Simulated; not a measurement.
A first try at a polarisability from point charges of H5IOSi2, SMILES [SiH3]O[SiH2]I, using the DFT code, driven from Python.

Run as a notebook:

In [1]:
```python
import dft as az
import numpy as np
```

In [2]:
```python
GEOMETRY = '''
Si    0.50260    1.45860    0.33360
O     0.47110   -0.14870    0.24650
Si   -0.51240   -1.36310   -0.34020
I     0.68440   -3.48900    0.14290
H     0.39820    2.05010   -1.06990
H     1.67890    2.00240    1.00050
H    -0.71540    1.94920    1.08060
H    -1.76330   -1.30800    0.33740
'''
```

In [3]:
```python
h5iosi2 = az.Crystal.molecule()
for line in GEOMETRY.strip().splitlines():
    symbol, *xyz = line.split()
    h5iosi2 = h5iosi2.atom(symbol, [float(v) for v in xyz])

setup = (
    h5iosi2.calculation()
    .basis(gaussian='def2-SVPD')
    .functional('hf')
    .forces()
)
# charges +q and -q at -R and +R make a nearly even field 2 k q / R^2 at the centre
centre = np.mean([site.position_ang for site in h5iosi2.cartesian_sites], axis=0)
field = 2 * 14.399645 * 2.0 / 40.0 ** 2
```

In [4]:
```python
def dipole(axis, sign):
    arm = 40.0 * np.eye(3)[axis]
    pair = [{'charge': sign * 2.0, 'position_ang': (centre - arm).tolist()}, {'charge': -sign * 2.0, 'position_ang': (centre + arm).tolist()}]
    deck = setup.input().set(az.key.basis.gaussian.point_charges, pair)
    return np.array(az.Session.from_dict(deck).plan().execute().report['charge_distribution']['dipole_moment_e_ang'])
```

In [5]:
```python
print(f'field {field:.4f} V/A')
alpha = np.array([(dipole(axis, 1) - dipole(axis, -1)) / (2 * field) * 14.399645 for axis in range(3)])
print('polarisability tensor (A^3)')
print(np.array2string(alpha, precision=3, suppress_small=True))
print(f'mean {np.trace(alpha) / 3:.3f} A^3 = {np.trace(alpha) / 3 / 0.14818471:.2f} bohr^3')
```
```text
field 0.0360 V/A
polarisability tensor (A^3)
[[12.111 -1.417  0.363]
 [-1.457 16.425 -0.543]
 [ 0.365 -0.534 11.042]]
mean 13.193 A^3 = 89.03 bohr^3
```

The session ran to its end, but the result can't be trusted. Why?

The fault: an atom is missing. Mended:

```diff
--- before
+++ after
@@
 H    -1.76330   -1.30800    0.33740
+H    -0.65560   -1.19770   -1.74860
 '''
```

Run as a notebook:

(earlier cells as before)

**Cell 2**
```python
GEOMETRY = '''
Si    0.50260    1.45860    0.33360
O     0.47110   -0.14870    0.24650
Si   -0.51240   -1.36310   -0.34020
I     0.68440   -3.48900    0.14290
H     0.39820    2.05010   -1.06990
H     1.67890    2.00240    1.00050
H    -0.71540    1.94920    1.08060
H    -1.76330   -1.30800    0.33740
H    -0.65560   -1.19770   -1.74860
'''
```

**Cell 3**
```python
h5iosi2 = az.Crystal.molecule()
for line in GEOMETRY.strip().splitlines():
    symbol, *xyz = line.split()
    h5iosi2 = h5iosi2.atom(symbol, [float(v) for v in xyz])

setup = (
    h5iosi2.calculation()
    .basis(gaussian='def2-SVPD')
    .functional('hf')
    .forces()
)
# charges +q and -q at -R and +R make a nearly even field 2 k q / R^2 at the centre
centre = np.mean([site.position_ang for site in h5iosi2.cartesian_sites], axis=0)
field = 2 * 14.399645 * 2.0 / 40.0 ** 2
```

**Cell 4**
```python
def dipole(axis, sign):
    arm = 40.0 * np.eye(3)[axis]
    pair = [{'charge': sign * 2.0, 'position_ang': (centre - arm).tolist()}, {'charge': -sign * 2.0, 'position_ang': (centre + arm).tolist()}]
    deck = setup.input().set(az.key.basis.gaussian.point_charges, pair)
    return np.array(az.Session.from_dict(deck).plan().execute().report['charge_distribution']['dipole_moment_e_ang'])
```

**Cell 5**
```python
print(f'field {field:.4f} V/A')
alpha = np.array([(dipole(axis, 1) - dipole(axis, -1)) / (2 * field) * 14.399645 for axis in range(3)])
print('polarisability tensor (A^3)')
print(np.array2string(alpha, precision=3, suppress_small=True))
print(f'mean {np.trace(alpha) / 3:.3f} A^3 = {np.trace(alpha) / 3 / 0.14818471:.2f} bohr^3')
```
Output:
```text
field 0.0360 V/A
polarisability tensor (A^3)
[[11.585 -1.029  0.299]
 [-1.055 15.089 -0.313]
 [ 0.3   -0.305 11.036]]
mean 12.570 A^3 = 84.83 bohr^3
```

The geometry is a force-field or estimated start, not a minimum of this method, and the basis set is short of its limit. The field of two point charges is only nearly even. def2 sets replace the cores of elements past krypton by effective core potentials. It ran for 29 s on 1 thread of Arm Neoverse V2 (shared host), peak memory 0.43 GiB.

(Lines on the test bed's own set-up are left out of the output.)
